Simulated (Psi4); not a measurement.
# AgBr (silver bromide): B2PLYP/def2-TZVPPD (core potential, density fitting for correlation)

What is the energy change on altering one bond length of AgBr (silver bromide) at B2PLYP/def2-TZVPPD (core potential, density fitting for correlation)? 

The results are computed with Psi4 1.11.

1 further run of the same task is left out (set aside as unsound or not needed).

## Step 1: Starting point

AgBr has 2 atoms, charge 0, and is taken as a singlet. SMILES: `[Br][Ag]`. The coordinates come from a PBE0-D4/def2-TZVP relaxation.

Bond lengths: Br1–Ag2 2.409 Å.

## Step 2: The energy at B2PLYP/def2-TZVPPD (core potential, density fitting for correlation)

input.in

```
memory 1600 MB

molecule {
  Br     1.040000    -0.393400     0.519100
  Ag    -1.010500     0.333200    -0.515000
  units angstrom
  symmetry c1
  no_reorient
  no_com
}

set {
  basis def2-TZVPPD
  reference rks
  puream true
  e_convergence 1e-09
  d_convergence 1e-08
  scf_type pk
  dft_radial_points 99
  dft_spherical_points 590
  num_frozen_docc 9
}

result = energy("b2plyp")
```

On the command line:

```console
$ psi4 input.in input.out -n 1
```

input.out:

```text
[...]
    !!!  WARNING: ECP capability is in beta. Please check occupations closely.  !!!
[...]
  Running in c1 symmetry.
[...]
  Nuclear repulsion =  146.096271453282725
[...]
  Multiplicity = 1
[...]
  Nalpha       = 27
  Nbeta        = 27
[...]
    Number of basis functions: 113
[...]
   @RKS iter   1: -2720.02644211899224   -1.57471e+00   1.31388e-02 ADIIS/DIIS
[...]
   @RKS iter  12: -2720.42663925229272   -7.32143e-11   8.33119e-09 DIIS
[...]
    Orbital Energies [Eh]
    ---------------------
    Doubly Occupied:
       1A   -485.799698     2A    -63.551320     3A    -57.174303
       4A    -57.172933     5A    -57.172933     6A     -9.112006
       7A     -6.848358     8A     -6.843308     9A     -6.843308
      10A     -4.027317    11A     -2.808536    12A     -2.806771
      13A     -2.806771    14A     -2.802117    15A     -2.802116
      16A     -2.564798    17A     -2.561518    18A     -2.561518
      19A     -0.807119    20A     -0.465616    21A     -0.457070
      22A     -0.457070    23A     -0.447703    24A     -0.447703
      25A     -0.323064    26A     -0.300029    27A     -0.300029
[...]
  @RKS Final Energy: -2720.42663925229272
   => Energetics <=
    Nuclear Repulsion Energy =            146.0962714532827249
    One-Electron Energy =               -4137.1453517414574890
    Two-Electron Energy =                1320.8633052567279265
    DFT Exchange-Correlation Energy =     -50.2408642208455163
    Empirical Dispersion Energy =           0.0000000000000000
    VV10 Nonlocal Energy =                  0.0000000000000000
    Total Energy =                      -2720.4266392522927163
[...]
 Multipole Moments:
 ------------------------------------------------------------------------------------
     Multipole            Electronic (a.u.)      Nuclear  (a.u.)        Total (a.u.)
 ------------------------------------------------------------------------------------
 L = 1.  Multiply by 2.5417464519 to convert [e a0] to [Debye]
 Dipole X            :        -34.5384593           32.5042342           -2.0342251
 Dipole Y            :         14.7769937          -14.0561609            0.7208329
 Dipole Z            :        -16.8684113           15.8425190           -1.0258923
 Magnitude           :                                                    2.3895871
[...]
```

Wall time 9 s (1 thread of AMD EPYC 7R13 (Zen 3), shared host); peak memory 0.65 GiB.

## Step 3: The distorted shape at the same level

agbr.xyz

```xyz
2
AgBr
Br     1.347566    -0.502387     0.674210
Ag    -1.010500     0.333200    -0.515000
```

run.py

```python
import numpy as np
from ase.calculators.psi4 import Psi4
from ase.io import read

a = read('agbr.xyz')
calc = Psi4(atoms=a, method='b2plyp', basis='def2-TZVPPD', memory='1600MB', num_threads=1, charge=0, multiplicity=1, label='psi4-calc')
calc.psi4.set_options({'puream': True, 'e_convergence': 1e-09, 'd_convergence': 1e-08, 'scf_type': 'pk', 'dft_radial_points': 99, 'dft_spherical_points': 590, 'num_frozen_docc': 9})
a.calc = calc

print(f'energy: {a.get_potential_energy():.6f} eV')
```

On the command line:

```console
$ python run.py
```

psi4-calc.dat:

```text
[...]
    !!!  WARNING: ECP capability is in beta. Please check occupations closely.  !!!
[...]
  Running in c1 symmetry.
[...]
  Nuclear repulsion =  127.040727382049724
[...]
  Multiplicity = 1
[...]
  Nalpha       = 27
  Nbeta        = 27
[...]
    Number of basis functions: 113
[...]
   @RKS iter   1: -2720.00558849000799   -1.65926e+00   1.31320e-02 ADIIS/DIIS
[...]
   @RKS iter  13: -2720.41590771387882    3.63798e-12   2.13445e-09 DIIS
[...]
    Orbital Energies [Eh]
    ---------------------
    Doubly Occupied:
       1A   -485.786822     2A    -63.538024     3A    -57.161170
       4A    -57.159608     5A    -57.159608     6A     -9.098129
       7A     -6.834573     8A     -6.829285     9A     -6.829285
      10A     -4.037258    11A     -2.794635    12A     -2.792935
      13A     -2.792935    14A     -2.787995    15A     -2.787994
      16A     -2.573271    17A     -2.573271    18A     -2.572799
      19A     -0.783141    20A     -0.463890    21A     -0.461571
      22A     -0.461571    23A     -0.460768    24A     -0.460768
      25A     -0.309388    26A     -0.288191    27A     -0.288191
[...]
  @RKS Final Energy: -2720.41590771387882
   => Energetics <=
    Nuclear Repulsion Energy =            127.0407273820497238
    One-Electron Energy =               -4099.3792772252745635
    Two-Electron Energy =                1302.1472737941155629
    DFT Exchange-Correlation Energy =     -50.2246316647696815
    Empirical Dispersion Energy =           0.0000000000000000
    VV10 Nonlocal Energy =                  0.0000000000000000
    Total Energy =                      -2720.4159077138792782
[...]
 Multipole Moments:
 ------------------------------------------------------------------------------------
     Multipole            Electronic (a.u.)      Nuclear  (a.u.)        Total (a.u.)
 ------------------------------------------------------------------------------------
 L = 1.  Multiply by 2.5417464519 to convert [e a0] to [Debye]
 Dipole X            :        -56.2614509           53.7693111           -2.4921398
 Dipole Y            :         19.9363957          -19.0532993            0.8830963
 Dipole Z            :        -28.3735402           27.1167145           -1.2568258
 Magnitude           :                                                    2.9274957
[...]
```

On the terminal:

```text
energy: -74034.181351 eV
```

Run time: 9.6 s. Hardware: 1 thread of AMD EPYC 7R13 (Zen 3), shared host; peak memory 0.69 GiB.

## Step 4: What came out

Level: B2PLYP/def2-TZVPPD (core potential, density fitting for correlation), 9 core orbitals frozen.

| quantity | value |
| --- | --- |
| first shape: total energy | -2720.72031 Eh |
| first shape: HOMO energy (SCF part's orbitals) | -8.16 eV |
| first shape: LUMO energy (SCF part's orbitals) | -2.22 eV |
| first shape: HOMO–LUMO gap (SCF part's orbitals) | 5.94 eV |
| distorted shape: total energy | -2720.70600 Eh |
| distorted shape: HOMO energy (SCF part's orbitals) | -7.84 eV |
| distorted shape: LUMO energy (SCF part's orbitals) | -2.72 eV |
| distorted shape: HOMO–LUMO gap (SCF part's orbitals) | 5.12 eV |
| energy change with the Br1–Ag2 bond stretched from 2.409 to 2.770 Å | 0.389 eV |

**Reading.** With the Br1–Ag2 bond stretched from 2.409 to 2.770 Å the energy rises by 0.39 eV (37.6 kJ/mol). The first shape isn't relaxed at this level, so the change isn't measured from a minimum.
